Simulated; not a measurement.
# Monolayer CrF2 (1H type, a generated structure): what a tunnelling microscope would see, part 2 of 3

The task: relax monolayer CrF2 (1H type, a generated structure) and compute the vacuum tail of its states by energy, as an STM tip samples it.

DFT PBE+D3(BJ), scalar-relativistic, plane waves, PAW.

## Step 4: Relaxing the atoms

Input file input.yaml:

```yaml
crystal:
  lattice:
    - [2.7931950937, 0.0, 0.0]
    - [-1.3965975469, 2.4189779089, 0.0]
    - [0.0, 0.0, 19.5603843586]
  atoms:
    - { symbol: Cr, position: [0.0, 0.0, 0.5000000005], spin: 1.87 }
    - { symbol: F, position: [0.3333333333, 0.6666666667, 0.5654482118] }
    - { symbol: F, position: [0.3333333333, 0.6666666667, 0.4345517882] }
basis:
  ecutwfc: 600.0
  fft_grid_basis: typed
kpoints:
  mp_grid: { grid: [12, 12, 1] }
hamiltonian:
  xc: pbe
  dispersion: d3bj
  pseudopotentials: { kind: paw }
scf:
  occupations: { method: gaussian, width: 0.05 }
output:
  forces: true
  eigenvalues: true
  populations: true
efield:
  axis: 3
  dipole_correction: true
  ramp_width: 0.04
magnetization:
  spin_polarized: true
relax:
  adjacent_minimum: "off"
  f_tol: 0.04
  max_steps: 40
```

Command:

```bash
dft run input.yaml --threads 1 --pin off --max-ram 2211MiB --backend cpu --events-out ev --progress --plain --runs-dir out
```

What it wrote:

```text
Warning: RAYON_NUM_THREADS=1 ignored (pool sized by the plan → 1); use --threads N
Engine: dft, aarch64-unknown-linux-gnu
Pseudopotentials: kind: paw
Pseudopotential: Cr, paw, valence charge 14, recommended cutoff 420 eV (normal), Cr.paw
Pseudopotential: F, paw, valence charge 7, recommended cutoff 420 eV (normal), F.paw
Functional definition: PBE
  parameter kappa = 0.804
  parameter beta = 0.06672455060314922
  exchange = pbe_x(kappa = kappa, mu = beta*pi^2/3)
  correlation = pbe_c(beta = beta)
Crystal: 3 atoms, lattice volume = 132.163 Å³
Basis set: ecut = 600 eV, 4471 PW (Γ), exchange–correlation on 48×48×320 points (8 copies of the dense FFT grid, shifted against one another)
Bands: 19, of which v1, the nominal top of the filled ones, is band 14 counted from 1 (13 counted from 0)
Symmetry: 6 space group operations
k-points: 19 of 144 (time reversal used)
Non-local potential: Cr, projectors of the file, l = 0: 3, l = 1: 2, l = 2: 3, l = 3: 1
Non-local potential: F, projectors of the file, l = 0: 2, l = 1: 2, l = 2: 1
PAW form: soft (Blöchl's): semilocal exchange-correlation on the pseudo side does not see the compensation charge
PAW one-centre angular grid: Cr, 590 points (default); XC on 64 Gauss nodes
PAW one-centre angular grid: F, 110 points (default); XC on 64 Gauss nodes
Initial density: superposition of atomic densities (neutral atoms: chi_scale 0, normalization atom)
Starting moments: Σ|m| = 1.87 μB on 1 of 3 sites
Initial wavefunctions: pseudopotential atomic-orbital guess
Functional: x = pbe(κ = 0.804, μ = 0.2195149727645171), c = pbe(β = 0.06672455060314922)
SCF iter   1: F=—  HF=-4995.835223 eV  |F-HF|=—  |Δ(HF+E_count)|=         —  Δρ=4.42e-2 (↑3.78e-2 ↓4.42e-2)  dr2=8.44e0  dr2_m=9.43e-2  M=2.000 μB ∫|m|=2.001 μB  β_m=1.00  ethr=3.10e-3  p=-0.000 e·Å  D=-3.72e-14 V/Å  ΔV_dip=0.00 eV  dr2_dipole=1.82e-10  V_vac-E_F(+/−)=4.69/4.69 eV  ⟨swp⟩=6.7  Hψ=3803  notcnv=0
Mixer restart at iter 1: flushing history
efield: sawtooth ramp at fractional position 0.9800 (placed from the atoms, in the widest stretch of the axis that holds none; the zero of the levels goes with the place), width 0.0400; the density the first Hamiltonian is built on has a dipole p = -0.000 e·Å; the dipole correction subtracts the counter field D = -3.72e-14 V/Å, which shifts the + side's vacuum level by +0.00 eV against the − side's; the planar-averaged density in the ramp window peaks in size at 1.4e-6 e/Å³
preconditioner: auto → LDOS  [metal: Δε(μ)=0.037 eV  Ē_g=10.338 eV  σ=0.050 eV  W_gap=0.39  n_scr=12 (ndim 8)  ℏωp=12.9 eV  f_vac=0.729  D(μ)=2.23/eV (n_scr^D=10)]
spin=Collinear: LDOS preconditioning applied to the charge; magnetization (m = ρ↑ − ρ↓) channel mixes plain (no charge-response kernel on spin).
SCF iter   2: F=—  HF=-4994.704648 eV  |F-HF|=—  |Δ(HF+E_count)|=    1.13e0  Δρ=2.86e-2 (↑2.61e-2 ↓2.86e-2)  dr2=4.17e0  dr2_m=8.92e-3  M=2.000 μB ∫|m|=2.010 μB  β_m=0.57  ethr=3.10e-3  p=-0.000 e·Å  D=-9.34e-5 V/Å  ΔV_dip=0.00 eV  dr2_dipole=8.45e-8  V_vac-E_F(+/−)=4.81/4.80 eV  ⟨swp⟩=3.5  Hψ=1600  notcnv=0  defer=31
density mixer auto → msr1: a metal under ldos (density of states about μ 2.53 of a free-electron gas's, 12 screened modes)
SCF iter   3: F=—  HF=-4993.943988 eV  |F-HF|=—  |Δ(HF+E_count)|=   7.61e-1  Δρ=1.02e-2 (↑1.02e-2 ↓5.76e-3)  dr2=5.89e-2  dr2_m=4.70e-2  M=2.000 μB ∫|m|=2.041 μB  β_m=0.78  ethr=3.10e-3  p=-0.000 e·Å  D=-3.13e-4 V/Å  ΔV_dip=0.01 eV  dr2_dipole=8.89e-7  V_vac-E_F(+/−)=5.46/5.45 eV  ⟨swp⟩=3.6  Hψ=1706  notcnv=0  defer=31
SCF iter   4: F=—  HF=-4994.035815 eV  |F-HF|=—  |Δ(HF+E_count)|=         —  Δρ=1.87e-3 (↑1.39e-3 ↓1.87e-3)  dr2=8.07e-3  dr2_m=6.95e-4  M=2.000 μB ∫|m|=2.030 μB  β_m=0.78  ethr=2.10e-4  p=-0.000 e·Å  D=-4.69e-5 V/Å  ΔV_dip=0.00 eV  dr2_dipole=7.96e-8  V_vac-E_F(+/−)=5.44/5.44 eV  ⟨swp⟩=2.9  Hψ=1765  notcnv=0  defer=34
SCF iter   5: F=—  HF=-4994.035586 eV  |F-HF|=—  |Δ(HF+E_count)|=   2.29e-4  Δρ=9.05e-4 (↑9.05e-4 ↓5.45e-4)  dr2=9.04e-4  dr2_m=3.19e-4  M=2.000 μB ∫|m|=2.030 μB  β_m=0.72  ethr=2.88e-5  p=-0.000 e·Å  D=-6.35e-5 V/Å  ΔV_dip=0.00 eV  dr2_dipole=4.27e-8  V_vac-E_F(+/−)=5.54/5.54 eV  ⟨swp⟩=2.2  Hψ=1433  notcnv=0  defer=34
SCF iter   6: F=—  HF=-4994.688310 eV  |F-HF|=—  |Δ(HF+E_count)|=         —  Δρ=5.67e-2 (↑5.67e-2 ↓4.51e-2)  dr2=3.84e-1  dr2_m=3.05e0  M=4.000 μB ∫|m|=4.001 μB  β_m=1.00  ethr=3.23e-6  p=-0.000 e·Å  D=-3.94e-5 V/Å  ΔV_dip=0.00 eV  dr2_dipole=1.05e-7  V_vac-E_F(+/−)=5.52/5.52 eV  ⟨swp⟩=2.9  Hψ=1488  notcnv=0  defer=34
Mixer restart at iter 6: flushing history
SCF iter   7: F=—  HF=-4994.067243 eV  |F-HF|=—  |Δ(HF+E_count)|=   6.21e-1  Δρ=1.61e-2 (↑1.61e-2 ↓5.94e-3)  dr2=2.34e-1  dr2_m=9.38e-2  M=3.793 μB ∫|m|=3.795 μB  β_m=0.72  ethr=1.79e-4  p=-0.000 e·Å  D=-2.72e-5 V/Å  ΔV_dip=0.00 eV  dr2_dipole=5.41e-8  V_vac-E_F(+/−)=5.25/5.25 eV  ⟨swp⟩=4.4  Hψ=1960  notcnv=0  defer=34
SCF iter   8: F=—  HF=-4993.959209 eV  |F-HF|=—  |Δ(HF+E_count)|=   1.08e-1  Δρ=7.20e-3 (↑7.20e-3 ↓3.53e-3)  dr2=2.25e-2  dr2_m=2.66e-2  M=4.000 μB ∫|m|=4.002 μB  β_m=0.62  ethr=1.79e-4  p=0.000 e·Å  D=1.79e-5 V/Å  ΔV_dip=-0.00 eV  dr2_dipole=1.40e-9  V_vac-E_F(+/−)=5.61/5.61 eV  ⟨swp⟩=3.5  Hψ=1946  notcnv=0  defer=34
SCF iter   9: F=—  HF=-4993.958496 eV  |F-HF|=—  |Δ(HF+E_count)|=   7.12e-4  Δρ=2.81e-3 (↑2.81e-3 ↓1.73e-3)  dr2=2.15e-3  dr2_m=5.43e-3  M=4.000 μB ∫|m|=4.002 μB  β_m=0.81  ethr=8.04e-5  p=0.000 e·Å  D=2.72e-5 V/Å  ΔV_dip=-0.00 eV  dr2_dipole=2.09e-11  V_vac-E_F(+/−)=5.50/5.50 eV  ⟨swp⟩=2.5  Hψ=1497  notcnv=0  defer=34
SCF iter  10: F=—  HF=-4993.961411 eV  |F-HF|=—  |Δ(HF+E_count)|=         —  Δρ=4.11e-4 (↑4.11e-4 ↓1.85e-4)  dr2=1.40e-4  dr2_m=6.26e-5  M=4.000 μB ∫|m|=4.002 μB  ethr=7.68e-6  p=0.000 e·Å  D=2.75e-5 V/Å  ΔV_dip=-0.00 eV  dr2_dipole=3.73e-9  V_vac-E_F(+/−)=5.48/5.48 eV  ⟨swp⟩=2.6  Hψ=1427  notcnv=0  defer=34
Mixer restart at iter 10: flushing history
SCF iter  11: F=—  HF=-4994.035154 eV  |F-HF|=—  |Δ(HF+E_count)|=         —  Δρ=3.01e-4 (↑3.01e-4 ↓2.01e-4)  dr2=4.42e-5  dr2_m=6.20e-5  M=2.000 μB ∫|m|=2.031 μB  β_m=0.81  ethr=3.23e-6  p=-0.000 e·Å  D=-3.94e-5 V/Å  ΔV_dip=0.00 eV  dr2_dipole=2.20e-8  V_vac-E_F(+/−)=5.51/5.51 eV  ⟨swp⟩=5.3  Hψ=2354  notcnv=0  defer=29
SCF iter  12: F=—  HF=-4994.035190 eV  |F-HF|=—  |Δ(HF+E_count)|=   3.65e-5  Δρ=1.53e-4 (↑1.53e-4 ↓1.08e-4)  dr2=2.07e-5  dr2_m=1.28e-5  M=2.000 μB ∫|m|=2.031 μB  β_m=0.88  ethr=1.58e-7  p=-0.000 e·Å  D=-2.40e-5 V/Å  ΔV_dip=0.00 eV  dr2_dipole=8.27e-9  V_vac-E_F(+/−)=5.51/5.51 eV  ⟨swp⟩=2.5  Hψ=1637  notcnv=0  defer=33
SCF iter  13: F=—  HF=-4994.035192 eV  |F-HF|=—  |Δ(HF+E_count)|=   1.34e-6  Δρ=8.49e-5 (↑8.49e-5 ↓6.13e-5)  dr2=1.40e-5  dr2_m=1.40e-6  M=2.000 μB ∫|m|=2.031 μB  β_m=0.80  ethr=7.41e-8  p=-0.000 e·Å  D=-1.02e-5 V/Å  ΔV_dip=0.00 eV  dr2_dipole=2.44e-9  V_vac-E_F(+/−)=5.51/5.51 eV  ⟨swp⟩=2.7  Hψ=1358  notcnv=0  defer=33
SCF iter  14: F=-4994.035188 eV  HF=-4994.035188 eV  |F-HF|=3.50e-8  |Δ(HF+E_count)|=   3.92e-6  Δρ=1.13e-5 (↑1.13e-5 ↓5.21e-6)  dr2=1.37e-7  dr2_m=4.56e-8  M=2.000 μB ∫|m|=2.031 μB  ethr=5.02e-8  p=-0.000 e·Å  D=-7.79e-7 V/Å  ΔV_dip=0.00 eV  dr2_dipole=3.81e-10  V_vac-E_F(+/−)=5.51/5.51 eV  ⟨swp⟩=7.6  Hψ=3870  notcnv=0
SCF 1 converged in 14 iterations: F = -4994.035188 eV  dr2 = 1.37e-7
relax step   1: F+E_penalty+E_count = -4994.03518774 eV  Δ(F+E_penalty+E_count) = +0.000e0 eV  max|allowed force component| = 1.081e-2 eV/Å  Δτ_max = 0.0000 Å  (14 SCF iters, dr2 threshold 4.00e-5 eV, accepted)
Initial density: handed on by an earlier stage of this run
Starting moments: Σ|m| = 1.87 μB on 1 of 3 sites; this step starts from the density that it was given
Initial wavefunctions: those handed on with the density
iter 1 solved again at ethr=9.92e-11 eV; its pass at ethr=3.10e-3 eV (dr2=2.78e-8 eV) is discarded
SCF iter   1: F=—  HF=-4994.035188 eV  |F-HF|=—  |Δ(HF+E_count)|=         —  Δρ=8.45e-6 (↑8.45e-6 ↓2.75e-6)  dr2=2.78e-8  dr2_m=2.96e-8  M=2.000 μB ∫|m|=2.031 μB  β_m=1.00  ethr=9.92e-11  p=-0.000 e·Å  D=-7.79e-7 V/Å  ΔV_dip=0.00 eV  dr2_dipole=3.06e-10  V_vac-E_F(+/−)=5.51/5.51 eV  ⟨swp⟩=1.0  Hψ=2357  notcnv=0
efield: sawtooth ramp at fractional position 0.9800 (handed on by an earlier solve), width 0.0400; the density the first Hamiltonian is built on has a dipole p = -0.000 e·Å; the dipole correction subtracts the counter field D = -7.79e-7 V/Å, which shifts the + side's vacuum level by +0.00 eV against the − side's; the planar-averaged density in the ramp window peaks in size at 1.7e-6 e/Å³
preconditioner: auto → none  [insulator: Δε(μ)=0.068 eV  Ē_g=12.840 eV  σ=0.050 eV  W_gap=0.56  n_scr=12 (ndim 8)  ℏωp=14.4 eV  f_vac=0.743  D(μ)=3.98/eV (n_scr^D=14)  ε∞_Penn≈2.3]
SCF iter   2: F=—  HF=-4994.035188 eV  |F-HF|=—  |Δ(HF+E_count)|=   7.28e-8  Δρ=4.66e-6 (↑4.66e-6 ↓2.17e-6)  dr2=1.77e-8  dr2_m=3.02e-9  M=2.000 μB ∫|m|=2.031 μB  β_m=1.00  ethr=9.92e-11  p=0.000 e·Å  D=7.91e-6 V/Å  ΔV_dip=-0.00 eV  dr2_dipole=1.77e-10  V_vac-E_F(+/−)=5.51/5.51 eV  ⟨swp⟩=2.0  Hψ=1239  notcnv=0  κ⁻¹=1.0e0(r=1)
density mixer auto → broyden: gapped, with few screened modes (density of states about μ 2.51 of a free-electron gas's, 12 screened modes)
SCF iter   3: F=—  HF=-4994.035188 eV  |F-HF|=—  |Δ(HF+E_count)|=   4.98e-8  Δρ=3.18e-6 (↑3.18e-6 ↓2.11e-6)  dr2=1.04e-8  dr2_m=5.53e-10  M=2.000 μB ∫|m|=2.031 μB  β_m=1.00  ethr=6.31e-11  p=0.000 e·Å  D=1.40e-6 V/Å  ΔV_dip=-0.00 eV  dr2_dipole=3.86e-11  V_vac-E_F(+/−)=5.51/5.51 eV  ⟨swp⟩=2.2  Hψ=1087  notcnv=0  κ⁻¹=1.6e-1(r=2)
SCF iter   4: F=-4994.035188 eV  HF=-4994.035188 eV  |F-HF|=3.32e-8  |Δ(HF+E_count)|=   8.19e-8  Δρ=4.75e-6 (↑4.75e-6 ↓3.35e-6)  dr2=6.73e-8  dr2_m=1.25e-9  M=2.000 μB ∫|m|=2.031 μB  ethr=3.71e-11  p=0.000 e·Å  D=5.15e-6 V/Å  ΔV_dip=-0.00 eV  dr2_dipole=3.79e-11  V_vac-E_F(+/−)=5.51/5.51 eV  ⟨swp⟩=4.1  Hψ=2783  notcnv=0
SCF 2 converged in 4 iterations: F = -4994.035188 eV  dr2 = 6.73e-8
relax step   2: F+E_penalty+E_count = -4994.03518779 eV  Δ(F+E_penalty+E_count) = -4.575e-8 eV  max|allowed force component| = 1.063e-2 eV/Å  Δτ_max = 0.0000 Å  (4 SCF iters, accepted)
SCF converged after 4 iterations
Stability not checked: this state was not tested for a lower state beside it, because the mixer in use, unlike msr1, does not test its closes by its own steps (another_mixer; see scf.mixing.algorithm and scf.lower_state_search)
Magnetization: 2.0000 μB (15.0000 up, 13.0000 down)
Absolute magnetization: 2.0310 μB (∫|ρ↑−ρ↓|, with the PAW one-centre terms)
Spin contamination: 0.0186 ħ² per cell (⟨S²⟩ above its minimum at these occupations)
Per-site moments (μB) at R_I (Å): [(1.7015776583709834, 0.8493432362910902), (0.036832969944060934, 0.8493432362910902), (0.03683605778127145, 0.8493432413077795)]
Free energy (F): -4994.035188 eV
Harris-Foulkes:  -4994.035188 eV  (|F-HF|=3.32e-8)
Internal energy: -4994.030203 eV  (E = F + TS)
E sigma→0 (E₀):  -4994.032695 eV
Entropy (-TS):   -0.004985 eV (-1.662 meV/atom)
Fermi energy:    -1.747783 eV
Dipole field:    D = -0.000005 V/Å  (p = -0.000004 e·Å, saw-weighted, corrected)
Work function:   Φ+ = 5.5084 eV   Φ− = 5.5083 eV
Levels:          The Fermi level and band energies are counted from a zero that moves with the ramp; work functions are not
--- Per-component energies (eV) ---
  E_band       = -640.735734
  E_kinetic    = 753.067211
  E_local      = -25735.523058  (includes V_loc(G=0)·N_el)
  E_nonlocal   = 229.564655
  E_hartree    = 12432.069245
  E_xc         = -296.638373
  E_vxc        = -379.216279  (∫ρ·V_xc dr)
  E_paw        = -1597.350081  (= ΣΔE_a)
  E_vpaw       = -372.752749  (= ΣTr[D̂ρ^β])
  E_aug_tail   = 0.000823  (compensation charges beyond the density's cutoff)
  E_efield     = 0.000000  (sawtooth field / dipole correction)
  E_vefield    = 0.000000  (∫n·V_field dr)
  E_ewald      = 9221.056682
  E_disp       = -0.277308  (pairwise vdW)
  E_smearing   = -0.004985  (= −TS)
  E_closure    = 0.000000  (closes the sum)
  Σ components = -4994.035188   (vs F -4994.035188, Δ=0.00e0)
--- Forces (eV/Å), atoms counted from 1 ---
  atom   1  Cr     0.00000000     0.00000000     0.00009044
  atom   2  F     -0.00000000    -0.00000000     0.01053966
  atom   3  F     -0.00000000    -0.00000000    -0.01062936
  max |Σ_I F_I| component: 7.41e-7 eV/Å
--- Band table (eV; the first three rows and the last of 38) ---
  k-point 0 ↑: bands = ["-74.9614", "-46.5152", "-46.0897", "-46.0897", "-27.4260", "-26.8923", "-10.2270", "-8.0230", "-8.0230", "-7.7439", "-7.6162", "-7.6162", "-3.6571", "-2.5226", "-2.5226", "-1.8559", "-1.8559", "0.2259", "3.1117"]
  k-point 1 ↑: bands = ["-74.9586", "-46.5109", "-46.1110", "-46.0944", "-27.3878", "-26.8788", "-10.1475", "-8.2146", "-8.0055", "-7.9149", "-7.6792", "-7.5772", "-3.7157", "-2.4969", "-2.4771", "-1.8969", "-1.8056", "0.5222", "3.3230"]
  k-point 2 ↑: bands = ["-74.9509", "-46.4992", "-46.1689", "-46.1073", "-27.2832", "-26.8416", "-9.9393", "-8.6818", "-8.2597", "-7.9618", "-7.8447", "-7.5976", "-3.8641", "-2.4150", "-2.3411", "-1.9451", "-1.6758", "1.3015", "3.9086"]
  k-point 18 ↓: bands = ["-72.8292", "-44.3472", "-44.3214", "-44.3054", "-26.6919", "-26.5791", "-9.4709", "-9.0901", "-9.0023", "-8.9492", "-8.4194", "-7.6859", "-2.1512", "-0.3570", "0.0642", "0.1814", "0.2538", "7.0905", "10.0749"]
--- Relaxed structure (2 steps of the walk, 2 accepted, 0 SCFs on fresh bases) ---
  F+E_penalty+E_count = -4994.03518779 eV   max|allowed force component| = 1.063e-2 eV/Å
  atoms:
    - { symbol: Cr, position: [0.0, -2.878355989888598e-17, 0.5000000005] }
    - { symbol: F, position: [0.33333333333333337, 0.6666666666666667, 0.5654482118] }
    - { symbol: F, position: [0.33333333333333337, 0.6666666666666667, 0.4345517882] }
--- Löwdin populations: 3 sites ---
  site symbol       q [e]    m [muB]
     0     Cr     12.9755     1.8794
     1      F      7.4474     0.0500
     2      F      7.4474     0.0500
  spilling = 0.004633 (of n_electrons = 28.000000)
```

It took 68 s on 1 thread of Arm Neoverse N1, shared host; peak memory 0.53 GiB.

Relaxation path:

| step | E - E(step 1) (eV/cell) | largest force component (eV/Å) |
| --- | --- | --- |
| 1 | 0.0000 | 0.0108 |
| 2 | 0.0000 | 0.0106 |

Step 1 is the start.

From the log: work function 5.51 eV.

(Continued in part 3 of 3.)
